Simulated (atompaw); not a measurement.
# Pseudopotential generation for Tb: PAW (atompaw), PBE

Task: generate the file, and judge it by its logarithmic derivatives, its ghosts and its cutoff.

The numbers are computed with atompaw 4.2.0.5 (PBE, scalar-relativistic, spin-unpolarised reference atom).

### Step 1. The atom and the settings

Typed settings, in words:

```
element                 : terbium (Tb, Z = 65)
type                    : PAW
frozen core             : [Kr]
valence charge          : 29
reference configuration : 4d10 4f9 5s2 5p6 5d0 6s2 6p0
partial waves           : 5s (bound): rc 2.45 bohr; 6s (bound): rc 2.35 bohr; 5p (bound): rc 2.15 bohr; 6p (bound, empty): rc 2.55 bohr; 4d (bound): rc 1.00 bohr; 5d (bound, empty): rc 2.55 bohr; 4f (bound): rc 1.55 bohr; 4f channel at 2.9 Ry: rc 1.55 bohr
local potential         : bessel scheme, radius 2.20 bohr
core correction         : smooth core density matched at 1.85 bohr
augmentation charge     : sinc compensation charge, radius 2.10 bohr; PAW radius 2.55 bohr; waves and projectors: custom rrkj gramschmidtortho
```

The nodes and maxima of the atom's own shells, from an earlier all-electron run, set the scale for the radii.

All-electron outer shells of the reference configuration (PBE, scalar-relativistic, ld1.x):

| shell | level (eV) | outermost node (bohr) | outermost maximum (bohr) |
| --- | --- | --- | --- |
| 4s | -377.63 | 0.28 | 0.50 |
| 4p | -280.37 | 0.28 | 0.53 |
| 4d | -146.92 | 0.26 | 0.55 |
| 5s | -47.48 | 0.64 | 1.18 |
| 5p | -24.83 | 0.69 | 1.35 |
| 6s | -3.70 | 1.60 | 3.54 |
| 4f | -3.03 | – | 0.56 |
| 5d | -1.30 | 0.78 | 2.12 |
| 6p | -1.17 | 1.96 | 4.83 |

### Step 2. Generation

The input, Tb.input:

```
Tb 65
GGA-PBE scalarrelativistic loggrid 2001 logderivrange -13 5 451
6 6 5 4 0 0
6 1 0
5 2 0
4 3 9
0 0 0
c
c
c
c
v
v
c
c
c
v
v
c
v
v
v
3
2.55 2.10 2.20 1.85
n
n
n
y
2.9
n
custom rrkj gramschmidtortho sinc
bessel
2.45
2.35
2.15
2.55
1.00
2.55
1.55
1.55
PWSCFOUT
UPFDX 0.0125d0 UPFXMIN -7.d0 UPFZMESH 65.d0
END
```

On the command line:

```
$ atompaw < Tb.input > Tb.log
```

What the program wrote to the file Tb (summary file):

```text
 Completed calculations for Tb (AE)

 Exchange-correlation type: GGA, Perdew-Burke-Ernzerhof

 Radial integration grid is logarithmic 
 r0 =   1.0423744E-04 h =   6.7754336E-03   n =      2001 rmax =   8.0000000E+01

 Scalar relativistic calculation

 AEatom converged in  58 iterations
   nz     =  65.00
   delta  =       9.145073385115E-16

 All Electron Orbital energies:         
  n  l      occupancy      energy
  1  0      2.0000000E+00 -3.8118062E+03
  2  0      2.0000000E+00 -6.3187098E+02
  3  0      2.0000000E+00 -1.4014536E+02
  4  0      2.0000000E+00 -2.7755876E+01
  5  0      2.0000000E+00 -3.4901363E+00
  6  0      2.0000000E+00 -2.7233835E-01
  2  1      6.0000000E+00 -5.6142856E+02
  3  1      6.0000000E+00 -1.1842544E+02
  4  1      6.0000000E+00 -2.0606711E+01
  5  1      6.0000000E+00 -1.8250620E+00
  6  1      0.0000000E+00 -8.6159048E-02
  3  2      1.0000000E+01 -9.0144457E+01
  4  2      1.0000000E+01 -1.0798504E+01
  5  2      0.0000000E+00 -9.5636024E-02
  4  3      9.0000000E+00 -2.2280400E-01

 Total energy
   Total                    :   -23417.88200940418756

 ---
 Completed calculations for Tb (SC)

 Exchange-correlation type: GGA, Perdew-Burke-Ernzerhof

 Radial integration grid is logarithmic 
 r0 =   1.0423744E-04 h =   6.7754336E-03   n =      2001 rmax =   8.0000000E+01

 Scalar relativistic calculation

 SCatom converged in   4 iterations
   nz     =  65.00
   delta  =       1.325682042273E-16

 Valence Electron Orbital energies:         
  n  l      occupancy      energy
   5  0      2.0000000E+00 -3.4901363E+00
   6  0      2.0000000E+00 -2.7233835E-01
   5  1      6.0000000E+00 -1.8250620E+00
   6  1      0.0000000E+00 -8.6159047E-02
   4  2      1.0000000E+01 -1.0798504E+01
   5  2      0.0000000E+00 -9.5636025E-02
   4  3      9.0000000E+00 -2.2280400E-01

 Total energy
   Total                    :   -23417.88200940607203
   Valence                  :    -1280.56555702107312

 PAW parameters: 
       lmax =            3
         rc =    2.5601528733195131     
        irc =         1493
   rc_shape =    2.1034325529838376     
    rc_vloc =    2.2056028872107167     
    rc_core =    1.8619164885886959     
   Vloc: truncated form - Vps(r)=A.sin(qr)/r for r<rc
   Projector type: RRKJ pseudization + Gram-Schmidt ortho.
   Sinc^2 compensation charge shape zeroed at   2.1034E+00

 Number of basis functions     8
 No.   n  nodes  l      Energy         Cp coeff         Occ
  1    5    4    0   -0.3490136E+01  0.1000000E+01  0.2000000E+01
  2    6    5    0   -0.2723384E+00  0.5765827E+01  0.2000000E+01
  3    5    3    1   -0.1825062E+01  0.1000000E+01  0.6000000E+01
  4    6    4    1   -0.8615905E-01  0.4555178E+00  0.0000000E+00
  5    4    1    2   -0.1079850E+02  0.1000000E+01  0.1000000E+02
  6    5    2    2   -0.9563603E-01  0.9226205E+00  0.0000000E+00
  7    4    0    3   -0.2228040E+00  0.1000000E+01  0.9000000E+01
  8  999    1    3    0.2900000E+01  0.2216282E+01  0.0000000E+00

 Eigenvalues of overlap operator (in the basis of projectors):
    1        1.02606675E-01
    2        1.85412607E-01
    3        1.77945856E+00
    4        2.99585904E+00
    5        1.26820043E+01
    6        1.79841166E+01
    7        5.93585856E+01
    8        1.20578226E+02

 Orbital leakage outside PAW augmentation regions
   orb  is_core?  %out_of_sphere
   1 0    T           0.00
   2 0    T           0.00
   3 0    T           0.00
   4 0    T           0.00
   5 0    F           1.31
   6 0    F          88.87
   2 1    T          -0.00
   3 1    T           0.00
   4 1    T           0.00
   5 1    F           5.81
   6 1    F          97.10
   3 2    T           0.00
   4 2    F           0.00
   5 2    F          62.31
   4 3    F           2.05

 Summary of PAW energies
   Total valence energy     :  -1280.56555530252535
   Smooth energy            :    213.30565281240285
   One center               :  -1493.87120811492809
   Smooth kinetic           :    201.53619169426457
   Vloc energy              :     37.02710917277949
   Smooth exch-corr         :    -31.64455048996708
   One-center xc            :   -480.09092478575195
```

Wall time 26 s (1 thread of Intel Xeon Platinum 8488C, shared host).

Partial waves on a coarse radial grid (AE all-electron, PS pseudo):

```
r (bohr)    6s AE    6s PS    6p AE    6p PS
   0.098  -0.0127   0.1331   0.0076   0.0082
   0.196   0.0969   0.2596   0.0614   0.0320
   0.294  -0.0404   0.3735  -0.0217   0.0693
   0.392  -0.1432   0.4694  -0.0897   0.1169
   0.490  -0.1289   0.5433  -0.0945   0.1705
   0.588  -0.0415   0.5925  -0.0535   0.2255
   0.687   0.0648   0.6159   0.0065   0.2777
   0.785   0.1543   0.6136   0.0652   0.3218
   0.883   0.2145   0.5877   0.1136   0.3548
   0.981   0.2433   0.5411   0.1479   0.3744
   1.079   0.2443   0.4779   0.1681   0.3791
   1.177   0.2231   0.4024   0.1755   0.3692
   1.275   0.1854   0.3190   0.1722   0.3456
   1.373   0.1365   0.2322   0.1601   0.3106
   1.471   0.0806   0.1456   0.1413   0.2669
   1.569   0.0212   0.0625   0.1175   0.2177
   1.667  -0.0390  -0.0152   0.0903   0.1658
   1.765  -0.0980  -0.0861   0.0608   0.1142
   1.863  -0.1545  -0.1499   0.0299   0.0647
   1.962  -0.2082  -0.2072  -0.0018   0.0186
   2.060  -0.2573  -0.2575  -0.0332  -0.0227
   2.158  -0.3022  -0.3025  -0.0641  -0.0597
   2.256  -0.3427  -0.3428  -0.0942  -0.0929
   2.354  -0.3789  -0.3789  -0.1234  -0.1232
   2.452  -0.4109  -0.4109  -0.1514  -0.1514
   2.550  -0.4389  -0.4389  -0.1781  -0.1781
```

### Step 3. Does it scatter like the atom?

Taken from the files of the generation run. The phase is arctan(r·u′/u) with u = r·R, unwrapped, with energies in Ry. A pole is an energy at which the radial function vanishes at the test radius. The pseudo phase is shifted by a multiple of π to meet the all-electron one at the reference energy. Levels narrower than the energy grid can be missing from the poles. The last column is the largest difference on the grid between −1 and +1 Ry.

| channel | radius (bohr) | reference (Ry) | poles AE | poles PS | window around the reference with phases within 0.05 rad (Ry) | largest difference near zero (rad) |
| --- | --- | --- | --- | --- | --- | --- |
| s | 2.56 | -0.27 | -3.35, 4.29 | -3.35, 4.43 | the whole range | 0.007 |
| p | 2.56 | -0.09 | -1.46 | -1.46 | below 1.7 | 0.002 |
| d | 2.56 | -0.10 | -10.78, 1.26 | -10.78, 1.32 | below 2.8 | 0.008 |
| f | 2.56 | -0.22 | -0.16, 4.65 | -0.16, 4.74 | the whole range | 0.006 |

Phases (rad) along the scan:

```
E (Ry)    d AE    d PS    s AE    s PS
-13.00   1.462   1.462   1.457   1.457
-12.04   1.457   1.457   1.452   1.452
-11.08   1.452   1.452   1.446   1.446
-10.12  -1.695  -1.695   1.439   1.439
 -9.16  -1.702  -1.701   1.431   1.431
 -8.20  -1.709  -1.709   1.421   1.421
 -7.24  -1.719  -1.718   1.408   1.409
 -6.28  -1.730  -1.730   1.391   1.391
 -5.32  -1.745  -1.744   1.364   1.364
 -4.36  -1.765  -1.764   1.300   1.301
 -3.40  -1.794  -1.793  -1.515  -1.515
 -2.44  -1.843  -1.841  -1.780  -1.780
 -1.48  -1.947  -1.945  -1.878  -1.878
 -0.52  -2.413  -2.410  -2.062  -2.062
  0.44  -4.407  -4.402  -2.782  -2.780
  1.40  -4.738  -4.726  -4.179  -4.172
  2.36  -4.878  -4.847  -4.524  -4.518
  3.32  -5.068  -4.968  -4.644  -4.638
  4.28  -5.827  -5.208  -4.712  -4.704
```

### Step 4. Cutoff and ghost test in a Bessel basis

A separate test, outside the generator: the pseudo-atom's Hamiltonian at the reference potential is diagonalised in spherical Bessel functions j_l(qr) that vanish at 20 bohr, with q² up to the cutoff.

All-electron valence levels (Ry): 5s -3.4901, 6s -0.2723, 5p -1.8251, 6p -0.0862, 4d -10.7985, 5d -0.0956, 4f -0.2228. The lowest levels of each channel (Ry) by cutoff; the last column sums, over occupied levels, occupation times the distance from the level at 400 Ry. A positive value at high cutoff is not a bound level.

```
cutoff (Ry)     s #1     s #2     p #1     p #2      d #1     d #2     f #1  Σ f·Δε (mRy)
          8  -3.4874  -0.2506  -1.7814  -0.0692   -0.0776   0.0537   0.0939      110369.5
         18  -3.4901  -0.2721  -1.8246  -0.0853   -0.0956   0.0510   0.0939      109882.4
         35  -3.4901  -0.2723  -1.8250  -0.0861   -4.6945  -0.0956  -0.0986       62158.1
         55  -3.4901  -0.2723  -1.8250  -0.0861   -9.4760  -0.0956  -0.2210       13241.9
         90  -3.4901  -0.2723  -1.8251  -0.0861  -10.7600  -0.0956  -0.2226         386.6
        140  -3.4901  -0.2723  -1.8251  -0.0861  -10.7954  -0.0956  -0.2228          31.7
        180  -3.4901  -0.2723  -1.8251  -0.0861  -10.7980  -0.0956  -0.2228           4.9
        230  -3.4901  -0.2723  -1.8251  -0.0861  -10.7982  -0.0956  -0.2228           3.0
        300  -3.4901  -0.2723  -1.8251  -0.0861  -10.7985  -0.0956  -0.2228           0.6
        400  -3.4901  -0.2723  -1.8251  -0.0861  -10.7985  -0.0956  -0.2228           0.0
```

The sum stays within 10 mRy from 180 Ry and within 1 mRy from 300 Ry. The sum leaves out empty levels, which can need more. Ghost test: no level below the all-electron spectrum of its channel (s, p, d, f tested).

### Step 5. What came out

| quantity | value |
| --- | --- |
| cutoffs for 10 and 1 mRy, occupied levels | 180 Ry and 300 Ry |
| bound ghosts | none found |
| largest phase difference near zero energy, channels read | 0.008 rad |
| lowest eigenvalue of the overlap (Bessel basis) | 0.061 (s) |
| share of valence orbitals outside the PAW sphere | 5s 1 %, 6s 89 %, 5p 6 %, 6p 97 %, 4d 0 %, 5d 62 %, 4f 2 % |
| UPF file | written |

**Reading.** The potential is very hard: the looser tolerance needs 180 Ry. The slowest occupied level is 4d: taken alone it needs 180 Ry to come within 1 mRy, against 70 Ry for 4f. It is free of bound ghosts as far as tested. Near zero energy the phases of the channels with partial waves agree within 0.008 rad.
